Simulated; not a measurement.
# Mg on a two-dimensional sheet of Ge of the honeycomb type: an adsorbate along a line and in height, part 4 of 4

A grid of calculations on Mg on a two-dimensional sheet of Ge of the honeycomb type (8 atoms of substrate and one adsorbate in a 2 × 2 cell), to see where the energy is lowest and how it rises around there.

DFT PBE+D3(BJ), scalar-relativistic, plane waves, PAW. Earlier steps stand in the parts before.

**10. The run at (2.32 Å, 2.27 Å)**

Input file input.yaml:

```yaml
crystal:
  lattice:
    - [8.0453790659, 0.0, 0.0]
    - [-4.0226895329, 6.9675026541, 0.0]
    - [0.0, 0.0, 17.6842610315]
  atoms:
    - { symbol: Ge, position: [0.1666666667, 0.3333333333, 0.2648830518] }
    - { symbol: Ge, position: [0.1666666667, 0.8333333333, 0.2648830518] }
    - { symbol: Ge, position: [0.6666666667, 0.3333333333, 0.2648830518] }
    - { symbol: Ge, position: [0.6666666667, 0.8333333333, 0.2648830518] }
    - { symbol: Ge, position: [0.3333333333, 0.1666666667, 0.2261898302] }
    - { symbol: Ge, position: [0.3333333333, 0.6666666667, 0.2261898302] }
    - { symbol: Ge, position: [0.8333333333, 0.1666666667, 0.2261898302] }
    - { symbol: Ge, position: [0.8333333333, 0.6666666667, 0.2261898302] }
    - { symbol: Mg, position: [0.3333333333, 0.1666666667, 0.3932457805] }
basis:
  ecutwfc: 420
kpoints:
  mp_grid: { grid: [6, 6, 1] }
hamiltonian:
  xc: pbe
  pseudopotentials: { kind: paw, paw: { folder: soft_1 } }
  dispersion: d3bj
scf:
  occupations: { method: gaussian, width: 0.1 }
output:
  forces: true
  eigenvalues: true
  write_density: true
  write_potential: true
  elf: true
  volumetric_format: npy
efield:
  axis: 3
  dipole_correction: true
  ramp_width: 0.04
```

Started as:

```bash
> dft run input.yaml --threads 2 --pin off --max-ram 6144MiB --backend cpu --events-out ev --progress --plain --runs-dir out
```

What it wrote:

```text
Warning: RAYON_NUM_THREADS=2 ignored (pool sized by the plan → 2); use --threads N
Engine: dft, aarch64-unknown-linux-gnu
Pseudopotentials: kind: paw
Pseudopotential: Ge, paw, valence charge 14, recommended cutoff 420 eV (normal), <dir>
Pseudopotential: Mg, paw, valence charge 10, recommended cutoff 420 eV (normal), <dir>
Functional definition: PBE
  parameter kappa = 0.804
  parameter beta = 0.06672455060314922
  exchange = pbe_x(kappa = kappa, mu = beta*pi^2/3)
  correlation = pbe_c(beta = beta)
Crystal: 9 atoms, lattice volume = 991.312 Å³
Basis set: ecut = 420 eV, 19469 PW (Γ), exchange–correlation on 108×108×240 points (8 copies of the dense FFT grid, shifted against one another)
Bands: 74, of which v1, the nominal top of the filled ones, is band 61 counted from 1 (60 counted from 0)
Symmetry: 6 space group operations
Space group: P3m1 (ITA 156), of the structure as read, at distance tolerance 1.0e-4 Å
k-points: 7 of 36 (time reversal used)
Non-local potential: Ge, projectors of the file, l = 0: 2, l = 1: 2, l = 2: 3, l = 3: 1
Non-local potential: Mg, projectors of the file, l = 0: 3, l = 1: 2, l = 2: 1
PAW form: soft (Blöchl's): semilocal exchange-correlation on the pseudo side does not see the compensation charge
PAW one-centre angular grid: Ge, 590 points (default); XC on 64 Gauss nodes
PAW one-centre angular grid: Mg, 110 points (default); XC on 64 Gauss nodes
Initial density: superposition of atomic densities (neutral atoms: chi_scale 0, normalization atom)
Initial wavefunctions: pseudopotential atomic-orbital guess
Functional: x = pbe(κ = 0.804, μ = 0.2195149727645171), c = pbe(β = 0.06672455060314922)
SCF iter   1: F=—  HF=-36281.645055 eV  |F-HF|=—  |Δ(HF+E_count)|=         —  Δρ=1.54e-2  dr2=8.79e0  ethr=3.10e-3  p=-0.000 e·Å  D=-9.21e-7 V/Å  ΔV_dip=0.00 eV  dr2_dipole=1.11e0  V_vac-E_F(+/−)=4.98/4.98 eV  ⟨swp⟩=9.4  Hψ=2247  notcnv=0
efield: sawtooth ramp at fractional position 0.7897 (placed from the atoms, in the widest stretch of the axis that holds none; the zero of the levels goes with the place), width 0.0400; the density the first Hamiltonian is built on has a dipole p = -0.000 e·Å; the dipole correction subtracts the counter field D = -9.21e-7 V/Å, which shifts the + side's vacuum level by +0.00 eV against the − side's; the planar-averaged density in the ramp window peaks in size at 1.0e-6 e/Å³
preconditioner: auto → LDOS  [metal: Δε(μ)=0.080 eV  Ē_g=7.829 eV  σ=0.100 eV  W_gap=0.41  n_scr=124 (ndim 8)  ℏωp=6.8 eV  f_vac=0.684  D(μ)=3.97/eV (n_scr^D=4)  β→1.0]
SCF iter   2: F=—  HF=-36282.431729 eV  |F-HF|=—  |Δ(HF+E_count)|=   7.87e-1  Δρ=1.07e-2  dr2=1.03e1  ethr=3.10e-3  p=1.064 e·Å  D=1.94e-1 V/Å  ΔV_dip=-3.43 eV  dr2_dipole=2.89e0  V_vac-E_F(+/−)=1.56/5.00 eV  ⟨swp⟩=6.0  Hψ=1239  notcnv=0  defer=26
preconditioner: auto → Resta (q_TF=auto, 1.924 Å⁻¹)  ε∞=2.0  [insulator: Δε(μ)=0.173 eV  Ē_g=6.878 eV  σ=0.100 eV  W_gap=0.78  n_scr=124 (ndim 8)  ℏωp=6.9 eV  f_vac=0.702  D(μ)=0.60/eV (n_scr^D=0)  ε∞_Penn≈2.0  vacuum switching on, ρ_ref=3.4e-3 e/Å³  β→0.5]
SCF iter   3: F=—  HF=-36279.975315 eV  |F-HF|=—  |Δ(HF+E_count)|=    2.46e0  Δρ=4.35e-3  dr2=4.93e-1  ethr=3.10e-3  p=0.201 e·Å  D=3.67e-2 V/Å  ΔV_dip=-0.65 eV  dr2_dipole=5.61e-2  V_vac-E_F(+/−)=3.88/4.53 eV  ⟨swp⟩=4.4  Hψ=1194  notcnv=0  defer=44
SCF iter   4: F=—  HF=-36280.213467 eV  |F-HF|=—  |Δ(HF+E_count)|=   2.38e-1  Δρ=5.76e-3  dr2=2.44e0  ethr=4.05e-4  p=-0.006 e·Å  D=-1.13e-3 V/Å  ΔV_dip=0.02 eV  dr2_dipole=3.46e-1  V_vac-E_F(+/−)=4.29/4.27 eV  ⟨swp⟩=4.1  Hψ=1109  notcnv=0  defer=40  recentre
SCF iter   5: F=—  HF=-36279.929040 eV  |F-HF|=—  |Δ(HF+E_count)|=   2.84e-1  Δρ=1.09e-3  dr2=6.09e-2  ethr=4.05e-4  p=0.112 e·Å  D=2.05e-2 V/Å  ΔV_dip=-0.36 eV  dr2_dipole=9.26e-3  V_vac-E_F(+/−)=3.95/4.31 eV  ⟨swp⟩=3.6  Hψ=661  notcnv=0  defer=40
SCF iter   6: F=—  HF=-36279.925851 eV  |F-HF|=—  |Δ(HF+E_count)|=   3.19e-3  Δρ=4.83e-4  dr2=1.32e-2  ethr=4.99e-5  p=0.076 e·Å  D=1.38e-2 V/Å  ΔV_dip=-0.24 eV  dr2_dipole=2.13e-3  V_vac-E_F(+/−)=3.99/4.23 eV  ⟨swp⟩=1.9  Hψ=575  notcnv=0  defer=40
SCF iter   7: F=—  HF=-36279.925433 eV  |F-HF|=—  |Δ(HF+E_count)|=   4.18e-4  Δρ=1.42e-4  dr2=9.48e-4  ethr=1.09e-5  p=0.085 e·Å  D=1.56e-2 V/Å  ΔV_dip=-0.28 eV  dr2_dipole=2.10e-4  V_vac-E_F(+/−)=3.97/4.24 eV  ⟨swp⟩=1.4  Hψ=518  notcnv=0  defer=40
SCF iter   8: F=—  HF=-36279.925506 eV  |F-HF|=—  |Δ(HF+E_count)|=   7.27e-5  Δρ=8.06e-5  dr2=4.03e-4  ethr=7.77e-7  p=0.080 e·Å  D=1.46e-2 V/Å  ΔV_dip=-0.26 eV  dr2_dipole=8.94e-5  V_vac-E_F(+/−)=3.97/4.23 eV  ⟨swp⟩=2.0  Hψ=587  notcnv=0  defer=40
SCF iter   9: F=—  HF=-36279.925509 eV  |F-HF|=—  |Δ(HF+E_count)|=   3.63e-6  Δρ=4.21e-5  dr2=6.53e-5  ethr=3.30e-7  p=0.081 e·Å  D=1.47e-2 V/Å  ΔV_dip=-0.26 eV  dr2_dipole=7.17e-6  V_vac-E_F(+/−)=3.97/4.23 eV  ⟨swp⟩=1.4  Hψ=479  notcnv=0  defer=40
SCF iter  10: F=—  HF=-36279.925512 eV  |F-HF|=—  |Δ(HF+E_count)|=   2.73e-6  Δρ=2.17e-5  dr2=2.53e-5  ethr=5.35e-8  p=0.081 e·Å  D=1.47e-2 V/Å  ΔV_dip=-0.26 eV  dr2_dipole=4.63e-6  V_vac-E_F(+/−)=3.97/4.23 eV  ⟨swp⟩=2.0  Hψ=526  notcnv=0  defer=40
SCF iter  11: F=—  HF=-36279.925514 eV  |F-HF|=—  |Δ(HF+E_count)|=   2.44e-6  Δρ=4.61e-6  dr2=9.87e-7  ethr=2.07e-8  p=0.081 e·Å  D=1.47e-2 V/Å  ΔV_dip=-0.26 eV  dr2_dipole=1.48e-7  V_vac-E_F(+/−)=3.97/4.23 eV  ⟨swp⟩=2.0  Hψ=540  notcnv=0  defer=40
SCF iter  12: F=-36279.925515 eV  HF=-36279.925515 eV  |F-HF|=2.45e-9  |Δ(HF+E_count)|=   3.15e-7  Δρ=1.03e-6  dr2=2.66e-8  ethr=8.20e-11  p=0.081 e·Å  D=1.47e-2 V/Å  ΔV_dip=-0.26 eV  dr2_dipole=1.78e-9  V_vac-E_F(+/−)=3.97/4.23 eV  ⟨swp⟩=19.1  Hψ=4900  notcnv=0
WARN: dispersion: an atom stands within reach of a switch of its C6 between two reference coordination numbers of its element: through that C6 alone, e_disp changes by 0.025 eV or more while the distances to its neighbours run over a stretch of 0.05 Å that contains this geometry (sites counted from 0 in the run's list of atoms or, in a supercell that it derives, in that cell's: here a list of 9) — site 8 (Mg): coordination number 1.778 (about 1.56 to 2.00 with every neighbour 0.05 Å farther or nearer), switch near 1.456 between the references 1.950 (weight 0.93) and 0.963 (weight 0.07), e_disp changing by some 0.03 eV. This is how the published method behaves, and the energy and the forces stay consistent. Where you compare this geometry's total energy with another's, compare their components.e_disp too, and, where the geometries are yours to choose, keep both on one side of the switch, which a site's coordination number tells: a relaxation that ends in reach of it can search the other side under relax.adjacent_minimum: search, except where no move that the cell, the constraints and the symmetry allow carries the atom there
SCF 1 converged in 12 iterations: F = -36279.925515 eV  dr2 = 2.66e-8
WARN: The output density's exchange-correlation potential varies sharply where the density is thin. Do not read a vacuum level from v_tot or v_xc, or from such a field of the output density. On a cell that repeats whose density bears no net charge and no dipole along the vacuum's axis use v_es (v_loc + v_h of the components); under efield.dipole_correction with no amplitude use v_es + v_field, which holds any external_charges[].barrier, or the levels of the report's work_function block, which leave it out; under a non-zero efield.amplitude the vacuum is tilted and has no level; on a cell that repeats and bears such a dipole with no correction it is tilted too, and efield.dipole_correction with no amplitude gives each side of its ramp a level where efield: is served; in a cell that repeats whose density bears a net charge (total_charge, or a fill off its count) it is curved and has none; of a slab under crystal.periodic whose density bears no net charge use v_es, which has a level on each side, short of where the two are joined; of another it falls or rises all the way out and has none; of a slab beside external_charges read slab_vacuum_level instead, which it has where they leave it neutral. The grid or the basis barely resolves most such structure, and the values can differ between equally converged runs; as a rule a tighter scf.convergence.dr2_threshold does not remove it. Where the density itself ripples (under the LDA too) a higher basis.ecutwfc lessens it. The files hold the spikes' plane waves up to the density's cutoff. Files: v_tot_of_output_density and the like, and their columns of v_z.tsv (output.write_potential); v_xc_of_output_density and the like, and their columns of v_comp_z.tsv (output.write_potential_components). Measured: with its Gaussian average of σ = 0.25 Å subtracted twice, the exchange-correlation potential is over 0.1 eV at 336 of the grid points where the equally averaged density (valence and model cores) is under 1e-3 e/Å³, and 0.517 eV at the most among them, at an averaged density of 1.3e-7 e/Å³. The input density's (outcome.potential() and, of a run that writes arrays, v_tot and v_xc) is over 0.1 eV, so measured, at 274 points of its own thin density, 0.163 eV at the most. See output.write_potential in the manual, Limitations
SCF converged after 12 iterations
Free energy (F): -36279.925515 eV
Harris-Foulkes:  -36279.925515 eV  (|F-HF|=2.45e-9)
Internal energy: -36279.889126 eV  (E = F + TS)
E sigma→0 (E₀):  -36279.907320 eV
Entropy (-TS):   -0.036389 eV (-4.043 meV/atom)
Fermi energy:    -1.533474 eV
Dipole field:    D = 0.014755 V/Å  (p = 0.080836 e·Å, saw-weighted, corrected)
Work function:   Φ+ = 3.9680 eV   Φ− = 4.2289 eV
Levels:          The Fermi level and band energies are counted from a zero that moves with the ramp; work functions are not
--- Per-component energies (eV) ---
  E_band       = -2742.941256
  E_kinetic    = 801.415165
  E_local      = -69634.303038  (includes V_loc(G=0)·N_el)
  E_nonlocal   = 1926.230214
  E_hartree    = 33529.404718
  E_xc         = -593.059017
  E_vxc        = -544.930159  (∫ρ·V_xc dr)
  E_paw        = -16394.079945  (= ΣΔE_a)
  E_vpaw       = -2351.813520  (= ΣTr[D̂ρ^β])
  E_aug_tail   = -0.000029  (compensation charges beyond the density's cutoff)
  E_efield     = 0.000596  (sawtooth field / dipole correction)
  E_vefield    = 1.658953  (∫n·V_field dr)
  E_ewald      = 14085.883502
  E_disp       = -1.381292  (pairwise vdW)
  E_smearing   = -0.036389  (= −TS)
  E_closure    = -0.000000  (closes the sum)
  Σ components = -36279.925515   (vs F -36279.925515, Δ=0.00e0)
--- Forces (eV/Å), atoms counted from 1 ---
  atom   1  Ge    -0.28554358     0.16485866     0.17387122
  atom   2  Ge    -0.00000000    -0.32971732     0.17387122
  atom   3  Ge     0.28554358     0.16485866     0.17387122
  atom   4  Ge     0.00000000    -0.00000000     0.18159086
  atom   5  Ge    -0.00000000     0.00000000    -0.67942669
  atom   6  Ge     0.09220185     0.05323276    -0.13535263
  atom   7  Ge    -0.00000000    -0.10646552    -0.13535263
  atom   8  Ge    -0.09220185     0.05323276    -0.13535263
  atom   9  Mg     0.00000000     0.00000000     0.38223338
  max |Σ_I F_I| component: 4.67e-5 eV/Å
--- Band table (eV; the first three rows and the last of 7) ---
  k-point 0: bands = ["-78.1495", "-44.9186", "-44.9186", "-44.8966", "-26.4615", "-26.4499", "-26.4499", "-26.3841", "-26.3841", "-26.3267", "-26.3062", "-26.3062", "-26.2916", "-26.2916", "-26.2872", "-26.2801", "-26.2801", "-26.2486", "-26.2219", "-26.2219", "-26.2182", "-26.2106", "-26.2106", "-26.2052", "-26.1579", "-26.1314", "-26.1277", "-26.1277", "-26.1166", "-26.1166", "-26.1095", "-26.0898", "-26.0898", "-26.0780", "-26.0520", "-26.0520", "-26.0463", "-26.0463", "-26.0209", "-26.0209", "-26.0107", "-25.9769", "-25.9551", "-25.9551", "-13.1982", "-11.2268", "-11.0792", "-11.0792", "-9.2877", "-9.2741", "-9.2741", "-5.6658", "-3.9088", "-3.9088", "-3.8125", "-3.6264", "-3.0935", "-3.0935", "-2.3089", "-2.3089", "-1.9239", "-1.4842", "-1.4842", "-1.2946", "-1.1472", "-0.2910", "-0.2818", "-0.2818", "0.7855", "1.9046", "2.0081", "2.0081", "2.0975", "2.0975"]
[... 3 lines left out ...]
```

It took 28 s on 2 threads of Arm Neoverse V2, shared host; peak memory 1.3 GiB.

Read from this run: work function 3.97 eV (top face), 4.23 eV (bottom face); gap on the mesh 0.07 eV, too small against the smearing to count; dipole along +c 0.081 e·Å per cell.

Density in a lattice plane of the grid's cell (edges 8.05 and 17.68 Å, at 0.167 of the third edge), which holds Ge and Mg.

Ten even steps from ' ' (0.00 e/Å³) to '@' (14.93 e/Å³):
```
                    
                    
                    
                    
                    
                    
                    
                    
                    
                    
                    
      @@::          
                    
                    
      --..      --  
      ::        ::  
                    
                    
                    
                    
```
Columns run along the first of these edges and rows up along the second, over one cell in 10 and 20 even steps from the bottom left corner. Atoms in the plane (fractional): Ge at (0.33, 0.23), Ge at (0.83, 0.23), Mg at (0.33, 0.39).

ELF in the same plane.

Values, 12 rows by 6 columns:
```
0.00 0.00 0.00 0.00 0.00 0.00
0.00 0.00 0.00 0.00 0.00 0.00
0.00 0.00 0.00 0.00 0.00 0.00
0.00 0.05 0.25 0.05 0.00 0.00
0.06 0.92 0.98 0.92 0.07 0.00
0.20 0.99 1.00 0.99 0.22 0.00
0.03 0.67 0.34 0.65 0.03 0.01
0.32 0.35 0.15 0.35 0.32 0.18
0.61 0.58 0.17 0.58 0.60 0.17
0.41 0.39 0.56 0.39 0.40 0.59
0.03 0.02 0.10 0.02 0.03 0.17
0.00 0.00 0.00 0.00 0.00 0.00
```
Columns run along the first of these edges and rows up along the second, over one cell in 6 and 12 even steps from the bottom left corner. Atoms in the plane (fractional): Ge at (0.33, 0.23), Ge at (0.83, 0.23), Mg at (0.33, 0.39).

Both are smooth fields of the valence electrons: close to the nuclei they are not physical.

Maxima of ELF outside the ion cores: 1.00 outside the outer layer, 1.8 Å from Mg; 0.74 on the Ge–Ge line, 1.2 Å from Ge; 0.71 beside Ge, off the lines to its neighbours, 1.5 Å from Ge.

**11. Energy over the grid**

55 points were computed, and 17 have no value (skipped by design, atoms too close, or no result). Energies in eV, from the lowest computed point:

| height of Mg9 above the plane of Ge1 (Å) ↓, position of Mg9 along the long diagonal of the hexagonal surface cell, from above Ge1 (Å) → | 0.00 | 0.77 | 1.55 | 2.32 | 3.10 | 3.87 | 4.64 | 5.42 | 6.19 |
| --- | --- | --- | --- | --- | --- | --- | --- | --- | --- |
| 4.37 | 0.68 | 0.68 | 0.69 | 0.70 | 0.69 | 0.69 | 0.69 | 0.69 | 0.68 |
| 3.67 | 0.49 | 0.51 | 0.55 | 0.58 | 0.56 | 0.53 | 0.52 | 0.52 | 0.50 |
| 3.17 | 0.34 | 0.36 | 0.43 | 0.48 | 0.44 | 0.37 | 0.35 | 0.35 | 0.35 |
| 2.77 | 0.31 | 0.32 | 0.40 | 0.45 | 0.37 | 0.24 | 0.20 | 0.24 | 0.30 |
| 2.27 | 0.90 | 0.64 | 0.53 | 0.60 | 0.48 | 0.21 | 0.05 | 0.19 | 0.58 |
| 1.76 | – | – | 1.02 | 0.92 | 0.65 | 0.23 | 0.00 | 0.53 | – |
| 1.26 | – | – | – | – | 2.28 | 0.82 | 0.08 | – | – |
| 0.75 | – | – | – | – | – | – | 0.77 | – | – |

Geometry at the lowest point:

```xyz
9
Lattice="8.045 0.000 0.000 -4.023 6.968 0.000 0.000 0.000 17.684" Properties=species:S:1:pos:R:3 pbc="T T T"
Ge    0.000    2.322    4.684
Ge   -2.011    5.806    4.684
Ge    4.023    2.322    4.684
Ge    2.011    5.806    4.684
Ge    2.011    1.161    4.000
Ge    0.000    4.645    4.000
Ge    6.034    1.161    4.000
Ge    4.023    4.645    4.000
Mg    4.023    0.000    6.444
```

The dipole moment (e·Å) at each point:

```
height of Mg9 above the plane of Ge1 (Å) ↓, position of Mg9 along the long diagonal of the hexagonal surface cell, from above Ge1 (Å) →  0.00  0.77  1.55  2.32  3.10  3.87  4.64  5.42  6.19
                                                                                                                                   4.37  0.06  0.05  0.03  0.02  0.03  0.04  0.04  0.04  0.06
                                                                                                                                   3.67  0.11  0.09  0.04  0.02  0.03  0.05  0.05  0.06  0.09
                                                                                                                                   3.17  0.14  0.12  0.05  0.01  0.04  0.06  0.06  0.08  0.12
                                                                                                                                   2.77  0.17  0.14  0.06  0.01  0.05  0.08  0.09  0.10  0.15
                                                                                                                                   2.27  0.22  0.20  0.13  0.08  0.11  0.13  0.12  0.14  0.19
                                                                                                                                   1.76     –     –  0.27  0.23  0.25  0.22  0.20  0.23     –
                                                                                                                                   1.26     –     –     –     –  0.32  0.26  0.24     –     –
                                                                                                                                   0.75     –     –     –     –     –     –  0.15     –     –
```

On the same grid, band gap on the k-mesh (eV):

```
height of Mg9 above the plane of Ge1 (Å) ↓, position of Mg9 along the long diagonal of the hexagonal surface cell, from above Ge1 (Å) →  0.00  0.77  1.55  2.32  3.10  3.87  4.64  5.42  6.19
                                                                                                                                   4.37  0.01  0.01  0.02  0.02  0.02  0.01  0.01  0.01  0.01
                                                                                                                                   3.67  0.05  0.06  0.08  0.08  0.07  0.03  0.02  0.02  0.05
                                                                                                                                   3.17  0.12  0.14  0.18  0.18  0.16  0.09  0.05  0.06  0.11
                                                                                                                                   2.77  0.22  0.23  0.12  0.13  0.11  0.11  0.00  0.15  0.22
                                                                                                                                   2.27  0.27  0.20  0.03  0.07  0.08  0.06  0.00  0.11  0.21
                                                                                                                                   1.76     –     –  0.00  0.00  0.00  0.00  0.00  0.00     –
                                                                                                                                   1.26     –     –     –     –  0.00  0.00  0.00     –     –
                                                                                                                                   0.75     –     –     –     –     –     –  0.00     –     –
```

**12. Outcome**

This closing draws on all 4 parts.

```
                                            quantity                                                                           value
                                        lowest point                                       (4.64 Å, 1.76 Å) [nearest 3 Ge at 2.91 Å]
highest computed point (blank points may lie higher)                                      (3.10 Å, 1.26 Å), 2.28 eV above the lowest
                                 dipole moment (e·Å)  0.01 at (2.32 Å, 2.77 Å) to 0.32 at (3.10 Å, 1.26 Å); 0.20 at the lowest point
                         band gap on the k-mesh (eV)  0.00 at (1.55 Å, 1.76 Å) to 0.27 at (0.00 Å, 2.27 Å); 0.00 at the lowest point
                                 time for all points                                                28 min on 2 threads, shared host
```

What this shows: The lowest computed point is at (4.64 Å, 1.76 Å) [nearest 3 Ge at 2.91 Å]. The highest computed point, (3.10 Å, 1.26 Å) [nearest 1 Ge at 2.09 Å], lies 2.28 eV above the lowest. The host is rigid and the atom is kept to this plane, so wells and barriers of the map are not those of diffusion. The gap on the mesh closes on part of the grid. The runs have no spin polarisation; an open-shell atom or a torn bond's fragment regains its moment more than about 2.3 Å from its partners, so points where that holds lie too high, by up to some tenths of an eV; an intact closed-shell molecule is not affected. Near these geometries the D3 coefficients change with coordination, as the log warns; steps in energy, slope or pressure can stem from that.

Counted by bands, a gap of 0.02 eV stays open on the mesh in one run that reads as metallic: the smearing reaches across it.
